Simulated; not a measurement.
# CrInC4N4: from a guess to a relaxed structure, part 2 of 3

The task: take a trial cell of CrInC4N4 to zero force and stress.

DFT PBE, scalar-relativistic, plane waves, PAW. The steps go on from the part before.

### Step 4. Full relaxation

The end of the coarse run is made exact in the group found at a tolerance of 0.06 Å and reduced to its primitive cell.

input.yaml reads:

```yaml
crystal:
  lattice:
    - [6.1230946993, 0.0, 0.0]
    - [0.0, 6.1230946993, 0.0]
    - [0.0, 0.0, 6.1230946993]
  atoms:
    - { symbol: Cr, position: [0.0, 0.0, 0.0], spin: 3.15 }
    - { symbol: In, position: [0.5, 0.5, 0.5] }
    - { symbol: C, position: [0.1928007332, 0.1928007332, 0.1928007332] }
    - { symbol: C, position: [0.1928007332, 0.8071992668, 0.8071992668] }
    - { symbol: C, position: [0.8071992668, 0.1928007332, 0.8071992668] }
    - { symbol: C, position: [0.8071992668, 0.8071992668, 0.1928007332] }
    - { symbol: "N", position: [0.3038845649, 0.3038845649, 0.3038845649] }
    - { symbol: "N", position: [0.3038845649, 0.6961154351, 0.6961154351] }
    - { symbol: "N", position: [0.6961154351, 0.3038845649, 0.6961154351] }
    - { symbol: "N", position: [0.6961154351, 0.6961154351, 0.3038845649] }
basis:
  ecutwfc: 420
kpoints:
  mp_grid: { grid: [6, 6, 6] }
hamiltonian:
  xc: pbe
scf:
  occupations: { method: gaussian, width: 0.02 }
output:
  forces: true
  stress: true
  eigenvalues: true
  populations: true
  write_density: true
  write_potential: true
  elf: true
  volumetric_format: npy
magnetization:
  spin_polarized: true
relax:
  adjacent_minimum: "off"
  f_tol: 0.01
  max_steps: 80
  cell: { stress_tol: 0.05 }
```

The run is started by

```console
> dft run input.yaml --threads 1 --pin off --max-ram 2560MiB --backend cpu --events-out ev --progress --plain --runs-dir out
```

The log of the run:

```text
Warning: RAYON_NUM_THREADS=1 ignored (pool sized by the plan → 1); use --threads N
Engine: dft, x86_64-unknown-linux-gnu
Pseudopotentials: kind: paw
Pseudopotential: Cr, paw, valence charge 14, recommended cutoff 420 eV (normal), Cr.paw
Pseudopotential: In, paw, valence charge 13, recommended cutoff 420 eV (normal), In.paw
Pseudopotential: C, paw, valence charge 4, recommended cutoff 420 eV (normal), C.paw
Pseudopotential: N, paw, valence charge 5, recommended cutoff 420 eV (normal), N.paw
Functional definition: PBE
  parameter kappa = 0.804
  parameter beta = 0.06672455060314922
  exchange = pbe_x(kappa = kappa, mu = beta*pi^2/3)
  correlation = pbe_c(beta = beta)
Crystal: 10 atoms, lattice volume = 229.569 Å³
Basis set: ecut = 420 eV, 4457 PW (Γ), exchange–correlation on 90×90×90 points (8 copies of the dense FFT grid, shifted against one another)
Bands: 44, of which v1, the nominal top of the filled ones, is band 32 counted from 1 (31 counted from 0)
Symmetry: 24 space group operations
Space group: P-43m (ITA 215), of the structure as read, at distance tolerance 6.1e-5 Å
Magnetic group: BNS 215.70 (UNI 1572), of the structure as read, at distance tolerance 6.1e-5 Å
k-points: 20 of 216 (time reversal used)
Non-local potential: Cr, projectors of the file, l = 0: 3, l = 1: 2, l = 2: 3, l = 3: 1
Non-local potential: In, projectors of the file, l = 0: 2, l = 1: 2, l = 2: 2, l = 3: 2
Non-local potential: C, projectors of the file, l = 0: 2, l = 1: 2, l = 2: 1
Non-local potential: N, projectors of the file, l = 0: 2, l = 1: 2, l = 2: 1
PAW form: soft (Blöchl's): semilocal exchange-correlation on the pseudo side does not see the compensation charge
PAW one-centre angular grid: Cr, 590 points (default); XC on 64 Gauss nodes
PAW one-centre angular grid: In, 590 points (default); XC on 64 Gauss nodes
PAW one-centre angular grid: C, 110 points (default); XC on 64 Gauss nodes
PAW one-centre angular grid: N, 110 points (default); XC on 64 Gauss nodes
Initial density: superposition of atomic densities (chi_scale 0.1, normalization cell, long waves kept (reshape's long-wave potential 0.14 eV rms))
Starting moments: Σ|m| = 3.15 μB on 1 of 10 sites
Initial wavefunctions: pseudopotential atomic-orbital guess
Functional: x = pbe(κ = 0.804, μ = 0.2195149727645171), c = pbe(β = 0.06672455060314922)
SCF iter   1: F=—  HF=-11515.880464 eV  |F-HF|=—  |Δ(HF+E_count)|=         —  Δρ=5.45e-2 (↑5.45e-2 ↓4.14e-2)  dr2=1.84e1  dr2_m=1.34e0  M=5.000 μB ∫|m|=5.001 μB  β_m=0.30  ethr=3.10e-3  ⟨swp⟩=8.2  Hψ=8093  notcnv=0
Mixer restart at iter 1: flushing history
preconditioner: auto → Resta (q_TF=auto, 2.199 Å⁻¹)  ε∞=3.2  [insulator: Δε(μ)=0.147 eV  Ē_g=12.288 eV  σ=0.020 eV  W_gap=1.00  n_scr=32 (ndim 8)  ℏωp=18.2 eV  f_vac=0.223  D(μ)=0.00/eV (n_scr^D=0)  ε∞_Penn≈3.2]
spin=Collinear: Resta preconditioning applied to the charge; magnetization (m = ρ↑ − ρ↓) channel mixes plain (no charge-response kernel on spin).
SCF iter   2: F=—  HF=-11512.638421 eV  |F-HF|=—  |Δ(HF+E_count)|=    3.24e0  Δρ=2.95e-2 (↑2.95e-2 ↓2.83e-2)  dr2=6.26e0  dr2_m=3.32e-1  M=5.000 μB ∫|m|=5.014 μB  β_m=0.48  ethr=3.10e-3  ⟨swp⟩=3.1  Hψ=3703  notcnv=0  defer=220
SCF iter   3: F=—  HF=-11510.864495 eV  |F-HF|=—  |Δ(HF+E_count)|=    1.77e0  Δρ=1.24e-2 (↑1.24e-2 ↓9.57e-3)  dr2=9.64e-1  dr2_m=8.45e-2  M=5.000 μB ∫|m|=5.067 μB  β_m=0.46  ethr=3.10e-3  ⟨swp⟩=3.0  Hψ=3479  notcnv=0  defer=240
SCF iter   4: F=—  HF=-11510.706219 eV  |F-HF|=—  |Δ(HF+E_count)|=   1.58e-1  Δρ=4.12e-3 (↑4.12e-3 ↓3.71e-3)  dr2=1.14e-1  dr2_m=2.38e-3  M=5.000 μB ∫|m|=5.087 μB  β_m=0.67  ethr=1.53e-3  ⟨swp⟩=2.4  Hψ=2503  notcnv=0  defer=227
SCF iter   5: F=—  HF=-11510.745611 eV  |F-HF|=—  |Δ(HF+E_count)|=         —  Δρ=1.76e-3 (↑1.76e-3 ↓1.15e-3)  dr2=1.96e-2  dr2_m=1.09e-3  M=5.000 μB ∫|m|=5.117 μB  β_m=0.67  ethr=1.80e-4  ⟨swp⟩=2.2  Hψ=2916  notcnv=0  defer=227
Mixer restart at iter 5: flushing history
SCF iter   6: F=—  HF=-11510.752011 eV  |F-HF|=—  |Δ(HF+E_count)|=   6.40e-3  Δρ=2.00e-3 (↑2.00e-3 ↓4.36e-4)  dr2=1.07e-2  dr2_m=1.99e-3  M=5.000 μB ∫|m|=5.128 μB  β_m=0.56  ethr=3.11e-5  ⟨swp⟩=2.5  Hψ=3379  notcnv=0  defer=227
SCF iter   7: F=—  HF=-11510.750153 eV  |F-HF|=—  |Δ(HF+E_count)|=   1.86e-3  Δρ=5.14e-4 (↑5.14e-4 ↓3.33e-4)  dr2=1.97e-3  dr2_m=9.67e-5  M=5.000 μB ∫|m|=5.127 μB  β_m=0.67  ethr=1.69e-5  ⟨swp⟩=2.1  Hψ=3361  notcnv=0  defer=227
SCF iter   8: F=—  HF=-11510.751363 eV  |F-HF|=—  |Δ(HF+E_count)|=   1.21e-3  Δρ=2.64e-4 (↑2.05e-4 ↓2.64e-4)  dr2=5.55e-4  dr2_m=1.79e-5  M=5.000 μB ∫|m|=5.133 μB  β_m=0.58  ethr=3.13e-6  ⟨swp⟩=2.0  Hψ=2906  notcnv=0  defer=227
SCF iter   9: F=—  HF=-11510.751520 eV  |F-HF|=—  |Δ(HF+E_count)|=   1.57e-4  Δρ=6.00e-5 (↑6.00e-5 ↓5.50e-5)  dr2=4.02e-5  dr2_m=1.25e-6  M=5.000 μB ∫|m|=5.135 μB  β_m=0.76  ethr=8.80e-7  ⟨swp⟩=2.2  Hψ=2744  notcnv=0  defer=227
SCF iter  10: F=—  HF=-11510.751564 eV  |F-HF|=—  |Δ(HF+E_count)|=   4.45e-5  Δρ=1.14e-5 (↑1.14e-5 ↓1.06e-5)  dr2=8.89e-7  dr2_m=9.50e-8  M=5.000 μB ∫|m|=5.135 μB  β_m=0.87  ethr=6.39e-8  ⟨swp⟩=2.0  Hψ=2665  notcnv=0  defer=227
SCF iter  11: F=—  HF=-11510.751566 eV  |F-HF|=—  |Δ(HF+E_count)|=   2.01e-6  Δρ=9.37e-6 (↑9.37e-6 ↓2.51e-6)  dr2=3.38e-7  dr2_m=3.54e-8  M=5.000 μB ∫|m|=5.135 μB  β_m=0.92  ethr=1.41e-9  ⟨swp⟩=2.2  Hψ=2727  notcnv=0  defer=227
SCF iter  12: F=—  HF=-11510.751567 eV  |F-HF|=—  |Δ(HF+E_count)|=   5.59e-8  Δρ=8.81e-7 (↑8.81e-7 ↓8.59e-7)  dr2=9.41e-9  dr2_m=2.67e-11  M=5.000 μB ∫|m|=5.135 μB  β_m=0.93  ethr=5.37e-10  ⟨swp⟩=2.5  Hψ=2936  notcnv=0  defer=227
SCF iter  13: F=-11510.751567 eV  HF=-11510.751567 eV  |F-HF|=2.21e-8  |Δ(HF+E_count)|=   1.13e-8  Δρ=2.49e-6 (↑2.49e-6 ↓5.14e-7)  dr2=2.48e-8  dr2_m=2.45e-9  M=5.000 μB ∫|m|=5.135 μB  ethr=1.49e-11  ⟨swp⟩=14.1  Hψ=13180  notcnv=0
SCF 1 converged in 13 iterations: F = -11510.751567 eV  dr2 = 2.48e-8
relax step   1: F+E_penalty+E_count = -11510.75156653 eV  Δ(F+E_penalty+E_count) = +0.000e0 eV  max|allowed force component| = 8.934e-3 eV/Å  Δτ_max = 0.0000 Å  P = +0.194 GPa  Ω = 229.569 Å³  (13 SCF iters, dr2 threshold 1.00e-7 eV, accepted)
[... 16 lines left out ...]
relax step   2: F+E_penalty+E_count = -11510.75104645 eV  Δ(F+E_penalty+E_count) = +5.201e-4 eV  max|allowed force component| = 1.468e-2 eV/Å  Δτ_max = 0.0007 Å  P = +0.052 GPa  Ω = 230.193 Å³  energy of the carried Pulay correction = -1.055e-3 eV  (8 SCF iters, dr2 threshold 9.39e-8 eV, accepted)
[... 13 lines left out ...]
relax step   3: F+E_penalty+E_count = -11510.75053865 eV  Δ(F+E_penalty+E_count) = +5.078e-4 eV  max|allowed force component| = 4.021e-3 eV/Å  Δτ_max = 0.0019 Å  P = -0.003 GPa  Ω = 230.582 Å³  energy of the carried Pulay correction = -1.710e-3 eV  (8 SCF iters, dr2 threshold 1.35e-8 eV, accepted)
[... 12 lines left out ...]
relax step   4: F+E_penalty+E_count = -11510.75244406 eV  Δ(F+E_penalty+E_count) = -1.905e-3 eV  max|allowed force component| = 4.104e-3 eV/Å  Δτ_max = 0.0000 Å  P = +0.007 GPa  Ω = 230.582 Å³  stress off target by 7.06e-3 GPa  SCF on the basis re-selected at this cell (its energy is not comparable with the rows above)  (7 SCF iters)
basis re-selected at this cell: Δ(F+E_penalty+E_count) = -1.905e-3 eV, ΔP = +0.011 GPa vs the last step (what re-selecting the basis moved, of the pressure what is left beyond the Pulay correction that the steps carried, after the strain that the cell walked since its last selection, with what the two solves' SCF thresholds leave and, on support functions, any second-order correction that the steps lacked; it is no measure of the basis error at this ecutwfc). This SCF's stress stands 7.06e-3 GPa from its target on what of the cell is left free (relax.cell.stress_tol is 5.00e-2 GPa) and its largest allowed force component is 4.10e-3 eV/Å (relax.f_tol is 1.00e-2 eV/Å): within both
SCF converged after 7 iterations
Magnetization: 5.0000 μB (34.0000 up, 29.0000 down)
Absolute magnetization: 5.1344 μB (∫|ρ↑−ρ↓|, with the PAW one-centre terms)
Spin contamination: 0.0175 ħ² per cell (⟨S²⟩ above its minimum at these occupations)
Per-site moments (μB) at R_I (Å): [(2.8826776234865727, 0.8457541380068284), (0.00739468724088756, 0.8587872996315721), (-0.006847468545973542, 0.48605710344104364), (-0.006847468545973627, 0.4860571034410438), (-0.006847468545973576, 0.4860571034410438), (-0.006847468545973551, 0.4860571034410438), (0.05799160596470429, 0.48605710344104364), (0.05799160596470426, 0.4860571034410438), (0.0579916059647043, 0.4860571034410438), (0.057991605964704304, 0.4860571034410438)]
Free energy (F): -11510.752444 eV
Harris-Foulkes:  -11510.752444 eV  (|F-HF|=4.18e-11)
Internal energy: -11510.752444 eV  (E = F + TS)
E sigma→0 (E₀):  -11510.752444 eV
Fermi energy:    2.305373 eV
--- Per-component energies (eV) ---
  E_band       = -777.423101
  E_kinetic    = 1436.496084
  E_local      = -6939.162407  (includes V_loc(G=0)·N_el)
  E_nonlocal   = 754.480529
  E_hartree    = 2711.734266
  E_xc         = -768.841672
  E_vxc        = -795.278845  (∫ρ·V_xc dr)
  E_paw        = -6264.464044  (= ΣΔE_a)
  E_vpaw       = -657.428204  (= ΣTr[D̂ρ^β])
  E_aug_tail   = 0.000801  (compensation charges beyond the density's cutoff)
  E_ewald      = -2440.996000
  E_smearing   = -0.000000  (= −TS)
  E_closure    = -0.000000  (closes the sum)
  Σ components = -11510.752444   (vs F -11510.752444, Δ=0.00e0)
--- Forces (eV/Å), atoms counted from 1 ---
  atom   1  Cr    -0.00000000     0.00000000    -0.00000000
  atom   2  In     0.00000000     0.00000000    -0.00000000
  atom   3  C      0.00266062     0.00266062     0.00266062
  atom   4  C      0.00266062    -0.00266062    -0.00266062
  atom   5  C     -0.00266062     0.00266062    -0.00266062
  atom   6  C     -0.00266062    -0.00266062     0.00266062
  atom   7  N     -0.00410380    -0.00410380    -0.00410380
  atom   8  N     -0.00410380     0.00410380     0.00410380
  atom   9  N      0.00410380    -0.00410380     0.00410380
  atom  10  N      0.00410380     0.00410380    -0.00410380
  max |Σ_I F_I| component: 2.60e-17 eV/Å
--- Stress (GPa, compression-positive) ---
        0.007063      -0.000000       0.000000
       -0.000000       0.007063       0.000000
        0.000000       0.000000       0.007063
  P = ⅓ Tr σ = 0.0071 GPa (0.071 kbar)
--- Band table (eV; the first three rows and the last of 40) ---
  k-point 0 ↑: bands = ["-70.5472", "-41.9156", "-41.9156", "-41.9156", "-16.9817", "-16.9472", "-16.9472", "-16.9472", "-14.1508", "-14.1508", "-14.1508", "-13.9821", "-13.9821", "-8.6609", "-6.2791", "-6.2791", "-6.2791", "-4.8491", "-3.3820", "-3.3820", "-3.3194", "-3.3194", "-3.3194", "-2.8966", "-2.8966", "-2.8966", "-2.8739", "-2.8739", "-2.8739", "0.6932", "0.6932", "1.3957", "1.3957", "1.3957", "4.1857", "4.8126", "4.8126", "4.8126", "5.4150", "5.4150", "5.7998", "5.7998", "5.7998", "6.0672"]
[... 3 lines left out ...]
--- Relaxed structure (3 steps of the walk, 3 accepted, 1 SCFs on fresh bases) ---
  F+E_penalty+E_count = -11510.75244406 eV   max|allowed force component| = 4.104e-3 eV/Å   (the final SCF, on the basis selected at the relaxed cell)
  cell:  # Å, volume = 230.5816 Å³
    - [6.1320856115326965, -1.6049416203226966e-34, 2.728400754548584e-34]
    - [1.2839532962581572e-34, 6.1320856115326965, 1.604941620322697e-34]
    - [1.4444474582904269e-34, 9.629649721936178e-35, 6.1320856115326965]
  atoms:
    - { symbol: Cr, position: [-3.3200189989593786e-21, -2.213345999306218e-21, -3.984022798751191e-21] }
    - { symbol: In, position: [0.5, 0.5, 0.5] }
    - { symbol: C, position: [0.19304179249340514, 0.19304179249340514, 0.19304179249340514] }
    - { symbol: C, position: [0.19304179249340514, 0.8069582075065947, 0.8069582075065947] }
    - { symbol: C, position: [0.8069582075065947, 0.19304179249340514, 0.8069582075065947] }
    - { symbol: C, position: [0.8069582075065947, 0.8069582075065947, 0.19304179249340514] }
    - { symbol: N, position: [0.30398341286021435, 0.30398341286021435, 0.30398341286021435] }
    - { symbol: N, position: [0.30398341286021435, 0.6960165871397855, 0.6960165871397855] }
    - { symbol: N, position: [0.6960165871397855, 0.30398341286021435, 0.6960165871397855] }
    - { symbol: N, position: [0.6960165871397855, 0.6960165871397855, 0.30398341286021435] }
--- Löwdin populations: 10 sites ---
  site symbol       q [e]    m [muB]
     0     Cr     13.1461     3.8597
     1     In     11.8973     0.0515
     2      C      4.0833     0.0755
     3      C      4.0833     0.0755
     4      C      4.0833     0.0755
     5      C      4.0833     0.0755
     6      N      5.2708     0.1647
     7      N      5.2708     0.1647
     8      N      5.2708     0.1647
     9      N      5.2708     0.1647
  spilling = 0.008573 (of n_electrons = 63.000000)
```

Run time: 68 s. Hardware: 1 thread of AMD EPYC 9R45 (Zen 5), shared host; peak memory 0.73 GiB.

Relaxation path:

```csv
step,energy from step 1 (eV/cell),largest force component (eV/Å),pressure (GPa),volume (Å³)
1,0.0000,0.0089,0.19,229.57
2,0.0005,0.0147,0.05,230.19
3,0.0010,0.0040,0.00,230.58
4,-0.0009,0.0041,0.01,230.58
```

Step 1 is the start. Step 4 repeats the geometry before it on a plane-wave basis chosen anew for that cell, so its energy need not be comparable with the rows above.

|  | before | after | change |
| --- | --- | --- | --- |
| a (Å) | 6.123 | 6.132 | +0.1 % |
| b (Å) | 6.123 | 6.132 | +0.1 % |
| c (Å) | 6.123 | 6.132 | +0.1 % |
| volume (Å³/atom) | 22.96 | 23.06 | +0.4 % |
| shortest distance (Å) | 1.178 | 1.178 | 0.0 % |
| space group (0.01 Å) | P-43m | P-43m | same |

Forces and stress were held to the start's 24 operations: a distortion of lower symmetry was not tested.

By site:

| atom | moment in the atom's sphere (μB) | Löwdin electrons |
| --- | --- | --- |
| Cr1 | 2.88 | 13.15 |
| In2 | 0.01 | 11.90 |
| C3 | -0.01 | 4.08 |
| C4 | -0.01 | 4.08 |
| C5 | -0.01 | 4.08 |
| C6 | -0.01 | 4.08 |
| N7 | 0.06 | 5.27 |
| N8 | 0.06 | 5.27 |
| N9 | 0.06 | 5.27 |
| N10 | 0.06 | 5.27 |

The Löwdin counts miss 0.54 of the 63 electrons, which the atomic orbitals do not span, so they are no charges.

Density in a lattice plane of the grid's cell (edges 6.13 and 6.13 Å, at 0.193 of the third edge), which holds C.

Ten even steps from ' ' (0.00 e/Å³) to '@' (2.10 e/Å³):
```
                                    ..::::::....
                                ....--++++==::..
                                ::--++##%%##==..
                              ..--**%%%%%%##==..
                            ..::++%%@@@@**==::..
                            ..--++####**==::..  
                            ..::--====::....    
                              ....::....        
                                                
                                                
                                                
          ....::....                            
      ....::====--::..                          
    ..::==**####++--..                          
  ..::==**@@@@%%++::..                          
  ..==##%%%%%%**--..                            
  ..==##%%##++--::                              
  ..::==++++--....                              
  ....::::::..                                  
                                                
```
Columns run along the first of these edges and rows up along the second, over one cell in 24 and 20 even steps from the bottom left corner. Atoms in the plane (fractional): C at (0.19, 0.19), C at (0.81, 0.81).

ELF in the same plane.

Ten even steps from ' ' (0.00) to '@' (0.93):
```
....::--======::..          ..::==**%%@@@@%%**--
--::::::::::::..          ..::==++**##%%@@@@@@**
**==--::::::..          ..::==++****==--**@@@@%%
##++--::....            ::==++##%%##==  ..##@@@@
**==::....            ..--++**##%%@@##++==**%%%%
==::..                ..--**##%%%%%%%%%%##******
::..                  ..--++##%%%%%%%%##**++==--
                        ..==**########**++==::..
            ....          ..--++****++++--::..  
        ..::------::..      ..::------::..      
    ..::--++++****++--..          ....          
  ..::==++**########**==..                      
::--==++**##%%%%%%%%##++--..                  ..
==******##%%%%%%%%%%##**--..                ..::
**%%%%**==++##@@%%##**++--..            ....::==
##@@@@##..  ==##%%##++==::            ....::--++
**%%@@@@**--==****++==::..          ..::::::--==
--**@@@@@@%%##**++==::..          ..::::::::::::
..--**%%@@@@%%**==::..          ..::======--::..
....::++####**++--..          ..--++**####++::..
```
Columns run along the first of these edges and rows up along the second, over one cell in 24 and 20 even steps from the bottom left corner. Atoms in the plane (fractional): C at (0.19, 0.19), C at (0.81, 0.81).

Both are smooth fields of the valence electrons: close to the nuclei they are not physical.

Spin density (up less down) in a lattice plane of the grid's cell (edges 6.13 and 6.13 Å, at 0.193 of the third edge), which holds C.

Values in e/Å³, 12 rows by 12 columns:
```
 0.07  0.06  0.03  0.01  0.00  0.00  0.00  0.00  0.00  0.01  0.01  0.03
 0.04  0.03  0.02  0.01  0.00  0.00  0.00  0.00 -0.01 -0.01 -0.03  0.01
 0.02  0.01  0.01  0.00  0.00  0.00  0.00  0.01  0.01 -0.01 -0.01  0.01
 0.00  0.00  0.00  0.00  0.00  0.00  0.00  0.01  0.03  0.01 -0.01  0.00
 0.00  0.00  0.00  0.00  0.00  0.00  0.00  0.01  0.01  0.01  0.00  0.00
 0.00  0.00  0.00  0.00  0.00  0.00  0.00  0.00  0.00  0.00  0.00  0.00
 0.00  0.00  0.00  0.01  0.01  0.01  0.00  0.00  0.00  0.00  0.00  0.00
 0.00  0.00 -0.01  0.01  0.03  0.01  0.00  0.00  0.00  0.00  0.00  0.00
 0.02  0.01 -0.01 -0.01  0.01  0.01  0.00  0.00  0.00  0.00  0.01  0.01
 0.04  0.01 -0.03 -0.01 -0.01  0.00  0.00  0.00  0.00  0.01  0.02  0.03
 0.07  0.03  0.01  0.01  0.00  0.00  0.00  0.00  0.00  0.01  0.03  0.06
 0.10  0.07  0.04  0.02  0.00  0.00  0.00  0.00  0.00  0.02  0.04  0.07
```
Columns run along the first of these edges and rows up along the second, over one cell in 12 and 12 even steps from the bottom left corner. Atoms in the plane (fractional): C at (0.19, 0.19), C at (0.81, 0.81).

The highest ELF values outside the cores: 0.94 in the shell around C, 0.6 Å from C; 0.88 on the N–In line, 0.7 Å from N; 0.86 between the atoms, 0.7 Å from C.

(Part 2 of 3 ends here.)
